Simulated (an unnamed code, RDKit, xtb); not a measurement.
# C3H12GeSi: which of the isomers drawn lies lowest?

A sample of isomers of C3H12GeSi is drawn. Aim: find which of them has the lowest free energy at 298.15 K, then its properties. The sample is small against all isomers, and the most stable one of this formula need not be in it.

Plan: many cheap relaxations first (GFN2-xTB), then density-functional screening, relaxation at PBE0-D3(BJ)/def2-SVP, vibrations (at GFN2-xTB) and a final energy. The numbers are computed, not measured.

## 1. Candidates

Isomers were taken from a list of plausible structures; this is a sample, not all of them. That gives 14 candidates.

```
label                         SMILES     spin
 c012            CC[CH2][GeH2][SiH3]  singlet
 c051   [CH3][GeH]([CH3])[CH2][SiH3]  singlet
 c147            CC[SiH2][CH2][GeH3]  singlet
 c177      [CH3][GeH2][C@H](C)[SiH3]  singlet
 c270        C[CH2][GeH2][CH2][SiH3]  singlet
 c320  [CH3][Ge]([CH3])([CH3])[SiH3]  singlet
 c516      C[CH2][Ge@H]([CH3])[SiH3]  singlet
 c592         CC[C@@H]([SiH3])[GeH3]  singlet
 c596           C[SiH](C)[CH2][GeH3]  singlet
 c614            CC[SiH2][GeH2][CH3]  singlet
 c680        [CH3][GeH2][CH2]C[SiH3]  singlet
 c740              CC(C)[SiH2][GeH3]  singlet
 c781           C[CH](C)[GeH2][SiH3]  singlet
 c927            [SiH3]CC[CH2][GeH3]  singlet
```

Candidates are built by distance geometry, with a force field where one applies, in up to four conformers (letters a to d).

## 2. First filter: tight binding

All 40 starts are relaxed the same way. One of them, c516a (taken from a list of plausible isomers, embedded by distance geometry and UFF), in full:

The input, start.xyz:

```xyz
17
c516a
C     -1.117812    -2.322010     0.150069
C     -0.245637    -1.309790    -0.564198
C     -0.424218     0.661805     1.983392
Ge    -0.635772     0.457723     0.034670
Si    -2.839476     0.998667    -0.488241
H     -2.162116    -2.119474    -0.082394
H     -0.958972    -2.334539     1.250552
H     -0.876223    -3.333111    -0.210782
H     -0.351631    -1.363005    -1.635635
H      0.851070    -1.507159    -0.297216
H      0.330602     1.458035    -0.636930
H     -1.187116    -0.010536     2.490429
H     -0.638650     1.646794     2.308581
H      0.620543     0.340144     2.241870
H     -3.128815     2.413763    -0.118571
H     -3.758164     0.085068     0.149227
H     -3.010025     0.871549    -1.968128
```

Started as:

```console
$ xtb start.xyz --gfn 2 --opt
```

Log, cut to the lines that bear on the results:

```text
* xtb version 6.7.1
[...]
          :  # basis functions                  44          :
[...]
          :  # electrons                        32          :
[...]
          :  Hamiltonian                  GFN2-xTB          :
[...]
          :  net charge                          0          :
          :  unpaired electrons                  0          :
[...]
   *** convergence criteria satisfied after 13 iterations ***
[...]
   *** GEOMETRY OPTIMIZATION CONVERGED AFTER 10 ITERATIONS ***
[...]
   *** convergence criteria satisfied after 3 iterations ***
[...]
         ::                     SUMMARY                     ::
         :::::::::::::::::::::::::::::::::::::::::::::::::::::
         :: total energy             -16.184543469425 Eh    ::
         :: gradient norm              0.000661552539 Eh/a0 ::
         :: HOMO-LUMO gap              4.826719380428 eV    ::
         ::.................................................::
         :: SCC energy               -16.383921294778 Eh    ::
         :: -> isotropic ES            0.012700932731 Eh    ::
         :: -> anisotropic ES          0.005918903365 Eh    ::
         :: -> anisotropic XC          0.009431790396 Eh    ::
         :: -> dispersion             -0.011169200718 Eh    ::
         :: repulsion energy           0.199377825354 Eh    ::
         :: add. restraining           0.000000000000 Eh    ::
         :: total charge              -0.000000000000 e     ::
         :::::::::::::::::::::::::::::::::::::::::::::::::::::
[...]
        16        2.0000           -0.3737946             -10.1715 (HOMO)
        17                         -0.1964159              -5.3447 (LUMO)
[...]
     #   Z          covCN         q      C6AA      α(0)
     1   6          3.765    -0.094    22.327     6.735
     2   6          3.706    -0.104    22.640     6.802
     3   6          3.659    -0.151    23.750     6.994
     4  32          3.645     0.070   170.787    23.478
     5  14          3.687     0.423    99.174    19.077
     6   1          0.925     0.025     2.659     2.550
     7   1          0.925     0.029     2.600     2.522
     8   1          0.925     0.026     2.640     2.541
     9   1          0.924     0.019     2.743     2.590
    10   1          0.924     0.028     2.619     2.531
    11   1          0.931    -0.069     4.588     3.349
    12   1          0.925     0.031     2.575     2.509
    13   1          0.925     0.031     2.578     2.511
    14   1          0.925     0.040     2.452     2.449
[...]
     #   Z sym  total        # sym  WBO       # sym  WBO       # sym  WBO
 ---------------------------------------------------------------------------
     1   6      3.998 --     2      1.028     7      0.987     6      0.986
                             8      0.985
     2   6      3.985 --     1      1.028     9      0.971    10      0.968
                             4      0.876
     3   6      3.982 --    13      0.974    12      0.973    14      0.971
                             4      0.924
     4  32      3.636 --     3      0.924     2      0.876    11      0.856
                             5      0.737
     5  14      3.575 --    17      0.889    15      0.889    16      0.887
                             4      0.737
     6   1      0.999 --     1      0.986
     7   1      0.999 --     1      0.987
     8   1      0.999 --     1      0.985
[...]
molecular dipole:
                 x           y           z       tot (Debye)
 q only:       -0.378       0.141      -0.026
   full:       -0.131      -0.172       0.184       0.721
molecular quadrupole (traceless):
[...]
          | TOTAL ENERGY              -16.184543469425 Eh   |
          | GRADIENT NORM               0.000661552539 Eh/α |
          | HOMO-LUMO GAP               4.826719380428 eV   |
           -------------------------------------------------
[...]
```

## 3. The minima found

40 of the 40 relaxations converged. 40 distinct structures remain, the lowest 22 here:

```
label  start                   SMILES after     spin  energy (kcal/mol)
c012c  drawn            CC[CH2][GeH2][SiH3]  singlet                0.0
c012a  drawn            CC[CH2][GeH2][SiH3]  singlet                0.3
c740a  drawn              CC(C)[SiH2][GeH3]  singlet                0.4
c012b  drawn            CC[CH2][GeH2][SiH3]  singlet                0.5
c781a  drawn           C[CH](C)[GeH2][SiH3]  singlet                0.8
c740b  drawn              CC(C)[SiH2][GeH3]  singlet                0.8
c012d  drawn            CC[CH2][GeH2][SiH3]  singlet                0.8
c781b  drawn           C[CH](C)[GeH2][SiH3]  singlet                1.1
c516a  drawn      C[CH2][Ge@H]([CH3])[SiH3]  singlet                4.8
c516b  drawn      C[CH2][Ge@H]([CH3])[SiH3]  singlet                4.8
c614c  drawn            CC[SiH2][GeH2][CH3]  singlet                5.1
c516c  drawn      C[CH2][Ge@H]([CH3])[SiH3]  singlet                5.2
c614d  drawn            CC[SiH2][GeH2][CH3]  singlet                5.2
c614a  drawn            CC[SiH2][GeH2][CH3]  singlet                5.3
c614b  drawn            CC[SiH2][GeH2][CH3]  singlet                5.7
c320a  drawn  [CH3][Ge]([CH3])([CH3])[SiH3]  singlet                6.5
c927d  drawn            [SiH3]CC[CH2][GeH3]  singlet                8.3
c927b  drawn            [SiH3]CC[CH2][GeH3]  singlet                8.5
c592c  drawn         CC[C@@H]([SiH3])[GeH3]  singlet                8.6
c592a  drawn         CC[C@@H]([SiH3])[GeH3]  singlet                8.8
c927a  drawn            [SiH3]CC[CH2][GeH3]  singlet                8.8
c592b  drawn         CC[C@@H]([SiH3])[GeH3]  singlet                8.9
```

## 4. Screening with a density functional

A choice of the minima (the low ones first, few conformers of a pattern, up to a cap) and the lowest that fell apart get a single point at r2SCAN-D4/def2-SVP on the tight-binding geometry, and one at HF/STO-3G for comparison. The lowest singlets are also tried as triplets at the same geometry (label ending in t). Within 30 kcal/mol but not screened, among others: c012b, c012d, c516c, c614a, c614b, c927a, c592b, c927c, c680a, c270b and 14 more. The first, c012c:

The input, input.yaml:

```yaml
crystal:
  periodic: [false, false, false]
  atoms:
    - symbol: C
      position_ang: [-0.741112, -0.513583, 2.966154]
    - symbol: C
      position_ang: [0.660279, -0.194733, 2.467751]
    - symbol: C
      position_ang: [0.638745, 0.565993, 1.147156]
    - symbol: Ge
      position_ang: [-0.202946, -0.442165, -0.348883]
    - symbol: Si
      position_ang: [0.432093, -2.690328, -0.486502]
    - symbol: H
      position_ang: [-1.317884, 0.401371, 3.087236]
    - symbol: H
      position_ang: [-1.259887, -1.152982, 2.251616]
    - symbol: H
      position_ang: [-0.703364, -1.028062, 3.924133]
    - symbol: H
      position_ang: [1.218324, -1.127474, 2.339994]
    - symbol: H
      position_ang: [1.184290, 0.399989, 3.222566]
    - symbol: H
      position_ang: [1.665435, 0.803343, 0.856754]
    - symbol: H
      position_ang: [0.123927, 1.519199, 1.281672]
    - symbol: H
      position_ang: [-1.702691, -0.243857, -0.265429]
    - symbol: H
      position_ang: [0.118759, 0.352223, -1.598912]
    - symbol: H
      position_ang: [-0.127479, -3.457693, 0.628285]
    - symbol: H
      position_ang: [-0.027566, -3.302560, -1.732105]
    - symbol: H
      position_ang: [1.889818, -2.813961, -0.426950]
basis:
  gaussian:
    orbitals: def2-SVP
magnetization:
  spin_polarized: false
  initial_magnetization: 0
hamiltonian:
  xc: {name: r2SCAN}
  dispersion: d4
scf:
  lower_state_search: "off"
```

Started as:

```console
$ dft run input.yaml --threads 4 --pin off --max-ram 7830MiB --events-out events.jsonl --progress --plain --runs-dir runs
```

Log, cut to the lines that bear on the results:

```text
Warning: RAYON_NUM_THREADS=4 ignored (pool sized by the plan → 4); use --threads N
Functional definition: r2SCAN
  name "r2SCAN"
[...]
1717 factors; their error is unknown
[...]
mean field -67687.63355250 eV, -2487.4746527287 hartree, gradient 4.0e-6 eV, S^2 0.000000; 0 other end points of the search recorded, 0 dependent functions left out
reference -67687.63356523 eV, -2487.4746531964 hartree; 38, 38 occupied and 114, 114 virtual orbitals, 1717 factors
Total energy: -67687.73688732 eV, -2487.4784502132 hartree
Checks for a lower state left out: stability, starts, cluster_reference, orbital_swaps, neighbouring_geometries, increment
```

Wall time 2.1 s (4 threads of Arm Neoverse V1, shared host); peak memory 0.22 GiB.

Relative energies in kcal/mol, each column from its lowest structure that stays in one piece:

```
 label                         SMILES     spin  GFN2-xTB  HF/STO-3G  r2SCAN-D4/def2-SVP
 c320a  [CH3][Ge]([CH3])([CH3])[SiH3]  singlet       6.5        0.0                 0.0
 c614c            CC[SiH2][GeH2][CH3]  singlet       5.1        6.7                 5.8
 c614d            CC[SiH2][GeH2][CH3]  singlet       5.2        7.0                 5.9
 c516b      C[CH2][Ge@H]([CH3])[SiH3]  singlet       4.8        9.4                 7.9
 c516a      C[CH2][Ge@H]([CH3])[SiH3]  singlet       4.8        9.7                 8.0
 c270a        C[CH2][GeH2][CH2][SiH3]  singlet      12.0       16.6                11.6
 c740a              CC(C)[SiH2][GeH3]  singlet       0.4       14.1                11.7
 c740b              CC(C)[SiH2][GeH3]  singlet       0.8       13.9                12.0
 c012a            CC[CH2][GeH2][SiH3]  singlet       0.3       15.4                13.3
 c012c            CC[CH2][GeH2][SiH3]  singlet       0.0       16.8                13.5
 c781b           C[CH](C)[GeH2][SiH3]  singlet       1.1       18.0                13.8
 c781a           C[CH](C)[GeH2][SiH3]  singlet       0.8       18.1                13.8
 c592a         CC[C@@H]([SiH3])[GeH3]  singlet       8.8       25.4                19.1
 c592c         CC[C@@H]([SiH3])[GeH3]  singlet       8.6       26.2                19.3
 c927b            [SiH3]CC[CH2][GeH3]  singlet       8.5       23.1                20.7
 c927d            [SiH3]CC[CH2][GeH3]  singlet       8.3       24.3                20.9
c320at  [CH3][Ge]([CH3])([CH3])[SiH3]  triplet         –          –               146.1
c614ct            CC[SiH2][GeH2][CH3]  triplet         –          –               148.1
```

Measured from c320a, GFN2-xTB misplaces c012c by 20 kcal/mol against r2SCAN-D4/def2-SVP, so minima dropped on its energies alone could hide the lowest isomer.

## 5. Refinement at PBE0-D3(BJ)/def2-SVP

6 candidates are relaxed at PBE0-D3(BJ)/def2-SVP (chosen among the lowest in one piece, one conformer a pattern). The first, c320a:

The input, input.yaml:

```yaml
crystal:
  periodic: [false, false, false]
  atoms:
    - symbol: C
      position_ang: [-2.288324, 0.695137, -0.489143]
    - symbol: C
      position_ang: [0.277807, 1.372027, 1.288074]
    - symbol: C
      position_ang: [0.366704, -1.056810, -0.785608]
    - symbol: Ge
      position_ang: [-0.795775, -0.129625, 0.540344]
    - symbol: Si
      position_ang: [-1.574663, -1.590430, 2.221895]
    - symbol: H
      position_ang: [-1.905131, 1.367224, -1.252542]
    - symbol: H
      position_ang: [-2.889858, -0.063538, -0.982819]
    - symbol: H
      position_ang: [-2.943415, 1.267487, 0.162241]
    - symbol: H
      position_ang: [0.620343, 2.032957, 0.496122]
    - symbol: H
      position_ang: [-0.308936, 1.963391, 1.986363]
    - symbol: H
      position_ang: [1.152436, 1.003063, 1.817129]
    - symbol: H
      position_ang: [-0.171131, -1.858063, -1.285182]
    - symbol: H
      position_ang: [0.713735, -0.362415, -1.546297]
    - symbol: H
      position_ang: [1.239817, -1.490276, -0.305310]
    - symbol: H
      position_ang: [-2.440370, -0.894163, 3.175724]
    - symbol: H
      position_ang: [-0.465184, -2.173419, 2.979284]
    - symbol: H
      position_ang: [-2.347179, -2.696640, 1.652716]
basis:
  gaussian:
    orbitals: def2-SVP
magnetization:
  spin_polarized: false
  initial_magnetization: 0
hamiltonian:
  xc: pbe0
  dispersion: d3bj
scf:
  lower_state_search: "off"
relax:
  f_tol: 0.006
```

Started as:

```console
$ dft run input.yaml --threads 4 --pin off --max-ram 7830MiB --events-out events.jsonl --progress --plain --runs-dir runs
```

Log, cut to the lines that bear on the results:

```text
Warning: RAYON_NUM_THREADS=4 ignored (pool sized by the plan → 4); use --threads N
[...]
Functional definition: PBE0
  name "PBE0"
[...]
1645 factors; integrals over basis functions are off by at most 3.0e-4 eV
[...]
mean field -67676.71761415 eV, -2487.0734993931 hartree, gradient 3.8e-6 eV, S^2 0.000000; 0 other end points of the search recorded, 0 dependent functions left out
[...]
reference -67676.71764821 eV, -2487.0735006449 hartree; 38, 38 occupied and 114, 114 virtual orbitals, 1645 factors
relax step   1: F+E_penalty+E_count = -67677.07029877 eV  Δ(F+E_penalty+E_count) = +0.000e0 eV  max|allowed force component| = 9.406e-1 eV/Å  Δτ_max = 0.0000 Å  (14 SCF iters, accepted)
[...]
relax step   4: F+E_penalty+E_count = -67677.18014273 eV  Δ(F+E_penalty+E_count) = -7.016e-4 eV  max|allowed force component| = 9.072e-3 eV/Å  Δτ_max = 0.0099 Å  (12 SCF iters, accepted)
[...]
Atom 8 at     0.638124     2.050903     0.515526 Å, force     0.000419     0.000611     0.000202 eV/Å
Atom 9 at    -0.339704     1.943102     2.004548 Å, force    -0.000602     0.000195    -0.000163 eV/Å
Atom 10 at     1.143230     0.965401     1.838995 Å, force     0.000256    -0.000367    -0.000153 eV/Å
Atom 11 at    -0.199616    -1.877247    -1.257527 Å, force    -0.000504     0.000052    -0.000132 eV/Å
Atom 12 at     0.728678    -0.383709    -1.561870 Å, force     0.000439    -0.000275    -0.000502 eV/Å
Atom 13 at     1.233317    -1.500039    -0.264144 Å, force     0.000339     0.000353     0.000462 eV/Å
Atom 14 at    -2.439142    -0.841977     3.161767 Å, force     0.001023    -0.000355    -0.000773 eV/Å
Atom 15 at    -0.417165    -2.157611     2.953166 Å, force    -0.000805     0.000379    -0.001016 eV/Å
Atom 16 at    -2.351580    -2.687340     1.596606 Å, force     0.000456     0.001213     0.000302 eV/Å
Dipole moment:     0.080093     0.150516    -0.172966 e Å
Checks for a lower state left out: stability, starts, cluster_reference, orbital_swaps, neighbouring_geometries, increment
```

Wall time 14 s (4 threads of Arm Neoverse V1, shared host); peak memory 0.43 GiB.

Energy change by step (eV): 0.0000, -0.0959, -0.1091, -0.1098, -0.1099.

After the run. Bond lengths: C1–Ge4 1.961 Å, C2–Ge4 1.961 Å, C3–Ge4 1.961 Å, Ge4–Si5 2.389 Å, C1–H6 1.101 Å, C1–H7 1.100 Å, C1–H8 1.100 Å, C2–H9 1.101 Å, C2–H10 1.100 Å, C2–H11 1.100 Å, C3–H12 1.100 Å, C3–H13 1.101 Å, C3–H14 1.100 Å, Si5–H15 1.498 Å, Si5–H16 1.498 Å, Si5–H17 1.498 Å. Some angles: C1–Ge4–C2 109.2°, C1–Ge4–C3 109.2°, C1–Ge4–Si5 109.8°, C2–Ge4–C3 109.2°, C2–Ge4–Si5 109.8°, C3–Ge4–Si5 109.8°, Ge4–C1–H6 109.9°, Ge4–C1–H7 110.9°, Ge4–C1–H8 110.9°, Ge4–C2–H9 109.9°.

## 6. After refinement

```
label     spin  r2SCAN-D4/def2-SVP (kcal/mol)  PBE0-D3(BJ)/def2-SVP, relaxed (kcal/mol)  time
c320a  singlet                            0.0                                       0.0  14 s
c614c  singlet                            5.8                                       5.1  41 s
c516b  singlet                            7.9                                       7.4  31 s
c740a  singlet                           11.7                                       9.8  16 s
c270a  singlet                           11.6                                      11.8  21 s
c012a  singlet                           13.3                                      12.3  37 s
```

c320a: Bond lengths: C1–Ge4 1.961 Å, C2–Ge4 1.961 Å, C3–Ge4 1.961 Å, Ge4–Si5 2.389 Å, C1–H6 1.101 Å, C1–H7 1.100 Å, C1–H8 1.100 Å, C2–H9 1.101 Å, C2–H10 1.100 Å, C2–H11 1.100 Å, C3–H12 1.100 Å, C3–H13 1.101 Å, C3–H14 1.100 Å, Si5–H15 1.498 Å, Si5–H16 1.498 Å, Si5–H17 1.498 Å. Some angles: C1–Ge4–C2 109.2°, C1–Ge4–C3 109.2°, C1–Ge4–Si5 109.8°, C2–Ge4–C3 109.2°, C2–Ge4–Si5 109.8°, C3–Ge4–Si5 109.8°, Ge4–C1–H6 109.9°, Ge4–C1–H7 110.9°, Ge4–C1–H8 110.9°, Ge4–C2–H9 109.9°.

c614c: Bond lengths: C1–C2 1.526 Å, C3–Ge4 1.960 Å, C2–Si5 1.893 Å, Ge4–Si5 2.386 Å, C1–H6 1.101 Å, C1–H7 1.102 Å, C1–H8 1.102 Å, C2–H9 1.104 Å, C2–H10 1.104 Å, Si5–H11 1.500 Å, Si5–H12 1.499 Å, Ge4–H13 1.547 Å, Ge4–H14 1.546 Å, C3–H15 1.100 Å, C3–H16 1.099 Å, C3–H17 1.099 Å. Some angles: C1–C2–Si5 114.3°, C3–Ge4–Si5 111.5°, C2–Si5–Ge4 112.2°, C1–C2–H9 110.6°, C1–C2–H10 110.6°, Si5–C2–H9 107.6°, Si5–C2–H10 107.5°, C2–C1–H6 111.6°, C2–C1–H7 111.6°, C2–C1–H8 111.7°.

c516b: Bond lengths: C1–C2 1.523 Å, C2–Ge4 1.968 Å, C3–Ge4 1.960 Å, Ge4–Si5 2.388 Å, C1–H6 1.102 Å, C1–H7 1.102 Å, C1–H8 1.102 Å, C2–H9 1.103 Å, C2–H10 1.103 Å, Ge4–H11 1.549 Å, C3–H12 1.100 Å, C3–H13 1.100 Å, C3–H14 1.099 Å, Si5–H15 1.497 Å, Si5–H16 1.497 Å, Si5–H17 1.498 Å. Some angles: C1–C2–Ge4 114.1°, C2–Ge4–C3 110.0°, C2–Ge4–Si5 109.9°, C3–Ge4–Si5 110.3°, C1–C2–H9 110.9°, C1–C2–H10 110.8°, Ge4–C2–H9 107.3°, Ge4–C2–H10 107.1°, C2–C1–H6 111.6°, C2–C1–H7 111.7°.

c740a: Bond lengths: C1–C2 1.527 Å, C2–C3 1.527 Å, C2–Si5 1.901 Å, Ge4–Si5 2.386 Å, C1–H6 1.103 Å, C1–H7 1.101 Å, C1–H8 1.103 Å, C2–H9 1.106 Å, C3–H10 1.103 Å, C3–H11 1.101 Å, C3–H12 1.103 Å, Si5–H13 1.498 Å, Si5–H14 1.498 Å, Ge4–H15 1.542 Å, Ge4–H16 1.541 Å, Ge4–H17 1.542 Å. Some angles: C1–C2–C3 112.0°, C1–C2–Si5 111.6°, C3–C2–Si5 111.6°, C2–Si5–Ge4 111.6°, C1–C2–H9 108.4°, C3–C2–H9 108.4°, Si5–C2–H9 104.6°, C2–C1–H6 110.9°, C2–C1–H7 112.2°, C2–C1–H8 111.4°.

(Part 1 of 2 ends here.)
